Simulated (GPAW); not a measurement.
**TiSe: band structure with LDA**

TiSe:

```
CELL_PARAMETERS angstrom
3.55900 0.00000 0.00000
-1.77950 3.08218 0.00000
0.00000 0.00000 6.22000
ATOMIC_POSITIONS crystal
Se 0.66667 0.33333 0.75000
Se 0.33333 0.66667 0.25000
Ti 0.00000 0.00000 0.50000
Ti 0.00000 0.00000 0.00000
```

```json
{"Program": "GPAW 26.7.0", "Task": "band structure", "Functional": "LDA", "Potentials or basis": "the program's PAW data sets (release 1.2.1) made for this functional", "Cutoff": "600 eV", "Basis": "pw", "k mesh": "7 × 7 × 4", "Occupations": "fermi-dirac, width 0.05 eV", "Spin": "no spin polarisation", "Maxiter": "150", "Band path": "GMKGALHA,LM,KH", "Band points": "80"}
```

* Pressure: -4.1 GPa
* Band gap along the path: none (metal or under the smearing width)

Stress tensor (GPa, compression positive):
```
-6.88  0.00  0.00
 0.00 -6.88  0.00
 0.00  0.00  1.60
```

Levels at the corners of the path, in eV from the Fermi level:
```csv
point,band 14,band 15,band 16,band 17,band 18,band 19,band 20,band 21,band 22,band 23
Γ,-2.29,-1.88,-1.65,-1.65,-0.45,-0.45,-0.43,-0.43,1.17,1.17
M,-4.86,-4.45,-3.34,-2.02,-0.29,0.68,1.09,1.27,1.41,1.89
K,-4.92,-4.92,-4.47,0.14,0.36,0.36,0.50,0.50,1.47,2.27
Γ,-2.29,-1.88,-1.65,-1.65,-0.45,-0.45,-0.43,-0.43,1.17,1.17
A,-3.38,-3.38,-3.38,0.10,0.10,0.10,0.10,0.13,0.13,2.34
L,-4.55,-3.97,-3.97,-1.03,-1.03,1.21,1.21,1.43,1.43,2.03
H,-5.61,-4.64,-4.64,-0.28,-0.28,0.79,0.79,1.45,1.45,1.50
A,-3.38,-3.38,-3.38,0.10,0.10,0.10,0.10,0.13,0.13,2.34
L,-4.55,-3.97,-3.97,-1.03,-1.03,1.21,1.21,1.43,1.43,2.03
M,-4.86,-4.45,-3.34,-2.02,-0.29,0.68,1.09,1.27,1.41,1.89
K,-4.92,-4.92,-4.47,0.14,0.36,0.36,0.50,0.50,1.47,2.27
H,-5.61,-4.64,-4.64,-0.28,-0.28,0.79,0.79,1.45,1.45,1.50
```

It took 2.3 min on 1 thread of Arm Neoverse V2, on a shared host, peak memory 0.42 GiB.
